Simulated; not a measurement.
# CoO: magnetic order and moments, part 2 of 4

Aim, for CoO: find which magnetic order is lowest.

DFT PBE, scalar-relativistic, plane waves, PAW for the base; runs at other levels say so in their headings and inputs. Earlier steps stand in the parts before.

### Step 3. Start: antiferromagnetic, doubled cell, propagation vector (0, 1/2, 1/2), with U = 3 eV

Contents of input.yaml:

```yaml
crystal:
  lattice:
    - [0.0, 2.2499728228, 2.2499728228]
    - [4.4999456457, 2.2499728228, 2.2499728228]
    - [4.4999456457, 4.4999456457, 0.0]
  atoms:
    - { symbol: Co, position: [0.0, 1.0, 1.0], spin: 3.0 }
    - { symbol: O, position: [0.25, 0.25, 0.0] }
    - { symbol: Co, position: [0.0, 1.0, 0.5], spin: -3.0 }
    - { symbol: O, position: [0.25, 0.25, 0.5] }
basis:
  ecutwfc: 420
kpoints:
  mp_grid: { grid: [16, 16, 8] }
hamiltonian:
  xc: pbe
  hubbard: { sites: [{ species: Co, l: d, u_eff: 3.0 }] }
scf:
  occupations: { method: gaussian, width: 0.05 }
output:
  forces: true
  stress: true
  eigenvalues: true
  populations: true
magnetization:
  spin_polarized: true
```

Run with:

```bash
> dft run input.yaml --threads 1 --pin off --max-ram 2560MiB --backend cpu --events-out ev --progress --plain --runs-dir out
```

What it wrote:

```text
Warning: RAYON_NUM_THREADS=1 ignored (pool sized by the plan → 1); use --threads N
basis.fft_grid_basis auto: the FFT boxes are laid along the combinations [[1, 0, 0], [0, 1, -1], [-1, 1, 0]] of the cell's own vectors, 3.182, 3.182 and 4.500 Å long. The dense box has 24×24×32 points. Along the cell's own vectors, as sized, it would have 24×40×45, 2.34 times as many. basis.fft_grid_basis: typed keeps the cell's own vectors: state it where this run's energies or levels are differenced outside the engine with another run's, or held beside a run that keeps those vectors.
Co: projections on atomic orbitals take those of the free atom [Ne] 3s2 3p6 3d7 4s2, of charge +0.00 (hamiltonian.pseudopotentials.projection_atoms); the dataset's partial waves leave at most 1.4e-6 of an orbital's norm unspanned inside its sphere
O: projections on atomic orbitals take those of the free atom [He] 2s2 2p4, of charge +0.00 (hamiltonian.pseudopotentials.projection_atoms); the dataset's partial waves leave at most 1.9e-8 of an orbital's norm unspanned inside its sphere
Engine: dft, aarch64-unknown-linux-gnu
Pseudopotentials: kind: paw
Pseudopotential: Co, paw, valence charge 17, recommended cutoff 420 eV (normal), Co.paw
Pseudopotential: O, paw, valence charge 6, recommended cutoff 420 eV (normal), O.paw
Functional definition: PBE
  parameter kappa = 0.804
  parameter beta = 0.06672455060314922
  exchange = pbe_x(kappa = kappa, mu = beta*pi^2/3)
  correlation = pbe_c(beta = beta)
Crystal: 4 atoms, lattice volume = 45.561 Å³
Basis set: ecut = 420 eV, 903 PW (Γ), FFT grids on a1, a2−a3, −a1+a2, exchange–correlation on 48×48×64 points (8 copies of the dense FFT grid, shifted against one another)
Bands: 32, of which v1, the nominal top of the filled ones, is band 23 counted from 1 (22 counted from 0)
Symmetry: 8 space group operations
Space group: P-4m2 (ITA 115), of the structure as read, at distance tolerance 3.6e-5 Å
Magnetic group: BNS 115.290 (UNI 950), of the structure as read, at distance tolerance 3.6e-5 Å
k-points: 205 of 2048 (time reversal used)
Non-local potential: Co, projectors of the file, l = 0: 3, l = 1: 2, l = 2: 3, l = 3: 1
Non-local potential: O, projectors of the file, l = 0: 2, l = 1: 2, l = 2: 1
PAW form: soft (Blöchl's): semilocal exchange-correlation on the pseudo side does not see the compensation charge
PAW one-centre angular grid: Co, 590 points (default); XC on 64 Gauss nodes
PAW one-centre angular grid: O, 110 points (default); XC on 64 Gauss nodes
Initial density: superposition of atomic densities (chi_scale 0.1, normalization cell, long waves kept (reshape's long-wave potential 0.00 eV rms))
Starting moments: Σ|m| = 6 μB on 2 of 4 sites
Starting magnetic order: antiferromagnet; a translation exchanges its spin sublattices: spin-degenerate at every k-point
Initial wavefunctions: pseudopotential atomic-orbital guess
Functional: x = pbe(κ = 0.804, μ = 0.2195149727645171), c = pbe(β = 0.06672455060314922)
SCF iter   1: F=—  HF=-11384.438750 eV  |F-HF|=—  |Δ(HF+E_count)|=         —  Δρ=1.88e-1 (↑1.88e-1 ↓1.88e-1)  dr2=3.63e1  dr2_m=4.21e0  M=0.000 μB ∫|m|=3.493 μB  β_m=0.30  ethr=3.10e-3  ⟨swp⟩=5.4  Hψ=24729  notcnv=0  defer=27
preconditioner: auto → Kerker (q_TF=auto, 2.733 Å⁻¹)  [metal: Δε(μ)=0.001 eV  Ē_g=12.800 eV  σ=0.050 eV  W_gap=0.01  n_scr=14 (ndim 8)  ℏωp=30.1 eV  f_vac=0.000  D(μ)=3.87/eV (n_scr^D=36)]
spin=Collinear: Kerker preconditioning applied to the charge; magnetization (m = ρ↑ − ρ↓) channel mixes plain (no charge-response kernel on spin).
SCF iter   2: F=—  HF=-11381.061801 eV  |F-HF|=—  |Δ(HF+E_count)|=    3.38e0  Δρ=4.88e-2 (↑4.88e-2 ↓4.88e-2)  dr2=1.45e0  dr2_m=2.79e-1  M=0.000 μB ∫|m|=4.982 μB  β_m=1.00  ethr=3.10e-3  ⟨swp⟩=3.0  Hψ=15114  notcnv=0  defer=712
SCF iter   3: F=—  HF=-11381.800629 eV  |F-HF|=—  |Δ(HF+E_count)|=   7.39e-1  Δρ=3.31e-2 (↑3.31e-2 ↓3.31e-2)  dr2=9.14e-1  dr2_m=2.38e-2  M=0.000 μB ∫|m|=5.081 μB  β_m=1.00  ethr=3.10e-3  ⟨swp⟩=3.0  Hψ=11173  notcnv=0  defer=757
SCF iter   4: F=—  HF=-11382.570980 eV  |F-HF|=—  |Δ(HF+E_count)|=   7.70e-1  Δρ=2.46e-2 (↑2.46e-2 ↓2.46e-2)  dr2=5.26e-1  dr2_m=1.06e-3  M=0.000 μB ∫|m|=5.059 μB  β_m=0.30  ethr=1.99e-3  ⟨swp⟩=3.0  Hψ=10998  notcnv=0  defer=752
SCF iter   5: F=—  HF=-11382.760695 eV  |F-HF|=—  |Δ(HF+E_count)|=   1.90e-1  Δρ=9.75e-3 (↑9.75e-3 ↓9.75e-3)  dr2=6.49e-2  dr2_m=1.47e-2  M=0.000 μB ∫|m|=5.187 μB  β_m=1.00  ethr=1.14e-3  ⟨swp⟩=2.3  Hψ=11446  notcnv=0  defer=773
SCF iter   6: F=—  HF=-11383.013634 eV  |F-HF|=—  |Δ(HF+E_count)|=   2.53e-1  Δρ=6.34e-3 (↑6.34e-3 ↓6.34e-3)  dr2=5.51e-2  dr2_m=2.72e-3  M=0.000 μB ∫|m|=5.244 μB  β_m=1.00  ethr=1.41e-4  ⟨swp⟩=2.0  Hψ=11598  notcnv=0  defer=786
SCF iter   7: F=—  HF=-11383.137426 eV  |F-HF|=—  |Δ(HF+E_count)|=   1.24e-1  Δρ=2.62e-3 (↑2.62e-3 ↓2.62e-3)  dr2=6.44e-3  dr2_m=1.16e-4  M=0.000 μB ∫|m|=5.251 μB  β_m=0.30  ethr=1.20e-4  ⟨swp⟩=2.1  Hψ=9610  notcnv=0  defer=786
Mixer restart at iter 7: flushing history
spin-set hold released at iteration 7 (site moments contracting): the magnetisation degrees of freedom join the quasi-Newton model from the next iteration; the mixer history was flushed
SCF iter   8: F=—  HF=-11383.213755 eV  |F-HF|=—  |Δ(HF+E_count)|=   7.63e-2  Δρ=2.24e-3 (↑2.24e-3 ↓2.24e-3)  dr2=4.25e-3  dr2_m=5.24e-4  M=0.000 μB ∫|m|=5.266 μB  β_m=0.65  ethr=1.40e-5  ⟨swp⟩=2.0  Hψ=8825  notcnv=0  defer=784
SCF iter   9: F=—  HF=-11383.299824 eV  |F-HF|=—  |Δ(HF+E_count)|=   8.61e-2  Δρ=1.30e-3 (↑1.30e-3 ↓1.30e-3)  dr2=6.14e-4  dr2_m=4.34e-4  M=0.000 μB ∫|m|=5.306 μB  β_m=0.78  ethr=9.23e-6  ⟨swp⟩=2.0  Hψ=11546  notcnv=0  defer=784
SCF iter  10: F=—  HF=-11383.300231 eV  |F-HF|=—  |Δ(HF+E_count)|=   4.07e-4  Δρ=1.01e-3 (↑1.01e-3 ↓1.01e-3)  dr2=1.16e-3  dr2_m=4.63e-5  M=0.000 μB ∫|m|=5.311 μB  β_m=0.66  ethr=1.34e-6  ⟨swp⟩=2.0  Hψ=13288  notcnv=0  defer=785
SCF iter  11: F=—  HF=-11383.299994 eV  |F-HF|=—  |Δ(HF+E_count)|=   2.36e-4  Δρ=1.61e-4 (↑1.61e-4 ↓1.61e-4)  dr2=5.03e-5  dr2_m=3.31e-7  M=0.000 μB ∫|m|=5.309 μB  β_m=0.83  ethr=1.34e-6  ⟨swp⟩=2.8  Hψ=10787  notcnv=0  defer=785
SCF iter  12: F=—  HF=-11383.300014 eV  |F-HF|=—  |Δ(HF+E_count)|=   1.95e-5  Δρ=8.51e-5 (↑8.51e-5 ↓8.51e-5)  dr2=1.14e-5  dr2_m=6.08e-7  M=0.000 μB ∫|m|=5.309 μB  β_m=0.91  ethr=1.09e-7  ⟨swp⟩=2.4  Hψ=7599  notcnv=0  defer=785
SCF iter  13: F=—  HF=-11383.300022 eV  |F-HF|=—  |Δ(HF+E_count)|=   8.50e-6  Δρ=2.62e-5 (↑2.62e-5 ↓2.62e-5)  dr2=1.17e-6  dr2_m=1.21e-8  M=0.000 μB ∫|m|=5.309 μB  β_m=0.93  ethr=2.47e-8  ⟨swp⟩=2.1  Hψ=7855  notcnv=0  defer=785
SCF iter  14: F=—  HF=-11383.300023 eV  |F-HF|=—  |Δ(HF+E_count)|=   3.42e-7  Δρ=1.75e-5 (↑1.75e-5 ↓1.75e-5)  dr2=2.20e-7  dr2_m=1.34e-9  M=0.000 μB ∫|m|=5.309 μB  β_m=0.96  ethr=2.53e-9  ⟨swp⟩=2.0  Hψ=10409  notcnv=0  defer=785
SCF iter  15: F=—  HF=-11383.300023 eV  |F-HF|=—  |Δ(HF+E_count)|=   7.69e-8  Δρ=9.99e-6 (↑9.99e-6 ↓9.99e-6)  dr2=1.13e-7  dr2_m=4.87e-9  M=0.000 μB ∫|m|=5.309 μB  β_m=0.98  ethr=2.17e-10  ⟨swp⟩=9.9  Hψ=30530  notcnv=0
SCF iter  16: F=-11383.300023 eV  HF=-11383.300023 eV  |F-HF|=2.64e-9  |Δ(HF+E_count)|=   1.74e-9  Δρ=1.16e-6 (↑1.16e-6 ↓1.16e-6)  dr2=1.81e-9  dr2_m=1.18e-11  M=0.000 μB ∫|m|=5.309 μB  ethr=2.17e-10  ⟨swp⟩=3.7  Hψ=17239  notcnv=0
SCF 1 converged in 16 iterations: F = -11383.300023 eV  dr2 = 1.81e-9
Symmetry: 2 space group operations
k-points: 586 of 2048 (time reversal used)
Initial density: read from a saved state, or passed on in memory by an earlier SCF of this step, an earlier step, the calling program or the single point that the run made first
Starting moments: Σ|m| = 6 μB on 2 of 4 sites; this step starts from the density that it was given
Initial wavefunctions: those read from a saved state, or passed on in memory by an earlier step or the calling program
the translation (0, 0, 0.5) carries every atom to within crystal.symmetry.tolerance of an atom of its element with the starting moment reversed, but both spin channels are solved: the run starts from a saved state that isn't shown to keep it, or this solve from the single point that its walk made first
iter 1 solved again at ethr=3.93e-12 eV; its pass at ethr=2.17e-6 eV (dr2=1.81e-9 eV) is discarded
SCF iter   1: F=—  HF=-11383.300023 eV  |F-HF|=—  |Δ(HF+E_count)|=         —  Δρ=1.16e-6 (↑1.16e-6 ↓1.16e-6)  dr2=1.81e-9  dr2_m=1.13e-11  M=0.000 μB ∫|m|=5.309 μB  ethr=3.93e-12  ⟨swp⟩=1.0  Hψ=172860  notcnv=0
preconditioner: auto → none  [insulator: Δε(μ)=0.946 eV  Ē_g=12.814 eV  σ=0.050 eV  W_gap=1.00  n_scr=14 (ndim 8)  ℏωp=30.1 eV  f_vac=0.038  D(μ)=0.00/eV (n_scr^D=0)  ε∞_Penn≈6.5]
SCF iter   2: F=-11383.300023 eV  HF=-11383.300023 eV  |F-HF|=2.73e-9  |Δ(HF+E_count)|=   3.80e-9  Δρ=1.50e-6 (↑1.50e-6 ↓1.50e-6)  dr2=2.78e-9  dr2_m=2.17e-11  M=0.000 μB ∫|m|=5.309 μB  ethr=3.93e-12  ⟨swp⟩=1.0  Hψ=132610  notcnv=0
SCF 2 converged in 2 iterations: F = -11383.300023 eV  dr2 = 2.78e-9
SCF converged after 16 iterations
Magnetization: 0.0000 μB (23.0000 up, 23.0000 down)
Absolute magnetization: 5.3094 μB (∫|ρ↑−ρ↓|, with the PAW one-centre terms)
Spin contamination: 2.8436 ħ² per cell (⟨S²⟩ above its minimum at these occupations)
Per-site moments (μB) at R_I (Å): [(2.325881457883532, 0.8037701192392784), (-3.0787106533852054e-17, 0.8037701192392784), (-2.325881457883532, 0.8037701192392784), (8.111822777617621e-18, 0.8037701192392784)]
Free energy (F): -11383.300023 eV
Harris-Foulkes:  -11383.300023 eV  (|F-HF|=2.64e-9)
Internal energy: -11383.300023 eV  (E = F + TS)
E sigma→0 (E₀):  -11383.300023 eV
Fermi energy:    11.110685 eV
--- Per-component energies (eV) ---
  E_band       = -750.319287
  E_kinetic    = 1239.328873
  E_local      = -7742.493096  (includes V_loc(G=0)·N_el)
  E_nonlocal   = 1026.541969
  E_hartree    = 3195.726419
  E_xc         = -458.184786
  E_vxc        = -588.710711  (∫ρ·V_xc dr)
  E_hubbard    = 1.323886  (on-site DFT+U / exact-exchange correction)
  E_vhub       = -19.394951  (the Hubbard potential's part of the band-sum identity)
  E_paw        = -3353.854674  (= ΣΔE_a)
  E_vpaw       = -1057.047747  (= ΣTr[D̂ρ^β])
  E_aug_tail   = 0.005380  (compensation charges beyond the density's cutoff)
  E_ewald      = -5291.693995
  E_smearing   = -0.000000  (= −TS)
  E_closure    = -0.000000  (closes the sum)
  Σ components = -11383.300023   (vs F -11383.300023, Δ=0.00e0)
--- Forces (eV/Å), atoms counted from 1 ---
  atom   1  Co     0.00000000     0.00000000     0.00000000
  atom   2  O      0.00000000    -0.00000000    -0.00000000
  atom   3  Co     0.00000000     0.00000000     0.00000000
  atom   4  O     -0.00000000    -0.00000000    -0.00000000
  max |Σ_I F_I| component: 6.77e-17 eV/Å
--- Stress (GPa, compression-positive) ---
        9.296592       0.000000       0.000000
        0.000000       9.957988       0.000000
        0.000000       0.000000       9.957988
  P = ⅓ Tr σ = 9.7375 GPa (97.375 kbar)
--- Band table (eV; the first three rows and the last of 410) ---
  k-point 0 ↑: bands = ["-85.5275", "-82.5038", "-48.8337", "-48.8014", "-48.8014", "-45.8544", "-45.8544", "-45.8524", "-8.3839", "-7.5206", "4.0486", "4.7530", "4.7530", "4.8610", "6.7248", "6.7248", "7.7053", "7.9783", "8.6958", "9.1534", "9.5749", "9.6226", "9.6226", "11.5825", "13.4878", "14.2403", "14.2403", "17.0254", "21.5892", "22.5289", "25.3728", "25.3728"]
  k-point 1 ↑: bands = ["-85.5274", "-82.5037", "-48.8336", "-48.8030", "-48.8013", "-45.8564", "-45.8542", "-45.8521", "-8.3199", "-7.5221", "4.1575", "4.6998", "4.7734", "4.9356", "6.4997", "6.6042", "7.8073", "7.9012", "8.6386", "8.9494", "9.2100", "9.7334", "9.8537", "12.0945", "13.4706", "14.1250", "14.2057", "17.3649", "21.5821", "22.1189", "24.6515", "25.2560"]
  k-point 2 ↑: bands = ["-85.5272", "-82.5034", "-48.8331", "-48.8070", "-48.8010", "-45.8612", "-45.8539", "-45.8516", "-8.1499", "-7.5385", "4.3121", "4.7359", "4.8219", "5.1066", "5.9816", "6.3836", "7.5638", "7.9810", "8.5782", "8.6650", "8.9567", "9.7043", "10.2155", "12.8101", "13.7708", "13.8848", "14.1124", "18.1660", "20.8540", "21.5754", "23.2886", "24.1739"]
  k-point 204 ↓: bands = ["-85.5265", "-82.5026", "-48.8314", "-48.8119", "-48.8119", "-45.8668", "-45.8668", "-45.8496", "-7.5202", "-7.5202", "4.0503", "4.0562", "5.5913", "5.8513", "5.8513", "6.7914", "7.6004", "7.6004", "8.0359", "8.3799", "8.5075", "9.5600", "9.7050", "12.4145", "12.4145", "13.3279", "16.9757", "16.9757", "21.2646", "21.8068", "22.3737", "22.7971"]
Occupation matrices written to <dir>
--- Löwdin populations: 4 sites ---
  site symbol       q [e]    m [muB]
     0     Co     15.8586     2.5273
     1      O      6.9995    -0.0000
     2     Co     15.8586    -2.5273
     3      O      6.9995    -0.0000
  spilling = 0.006170 (of n_electrons = 46.000000)
```

It took 2.8 min on 1 thread of Arm Neoverse V1, shared host; peak memory 1.8 GiB.

Result: -2845.8250 eV/atom at zero smearing, pressure 9.74 GPa and a gap of 0.95 eV on the mesh. Site moments in spheres: Co +2.33, Co -2.33 μB; cell moment 0.00 μB.

### Step 4. Which state is lowest with U = 3 eV

All runs keep the base geometry. A propagation vector, in units of the reciprocal vectors, doubles the cell. Energies are extrapolated to zero smearing. Site moments are spin moments in atom-centred spheres that scale with the neighbour distance.

```
                                                            start               ends  energy above the lowest (meV/atom)   site moments (μB)  gap on the mesh (eV)  pressure (GPa)  CPU time
antiferromagnetic, doubled cell, propagation vector (0, 1/2, 1/2)  antiferromagnetic                                0.00  Co +2.33, Co -2.33                  0.95             9.7   2.8 min
                                                    ferromagnetic      ferromagnetic                                70.2   Co +2.42, O +0.23                  0.32            13.8   1.7 min
```

(Part 2 of 4 ends here.)
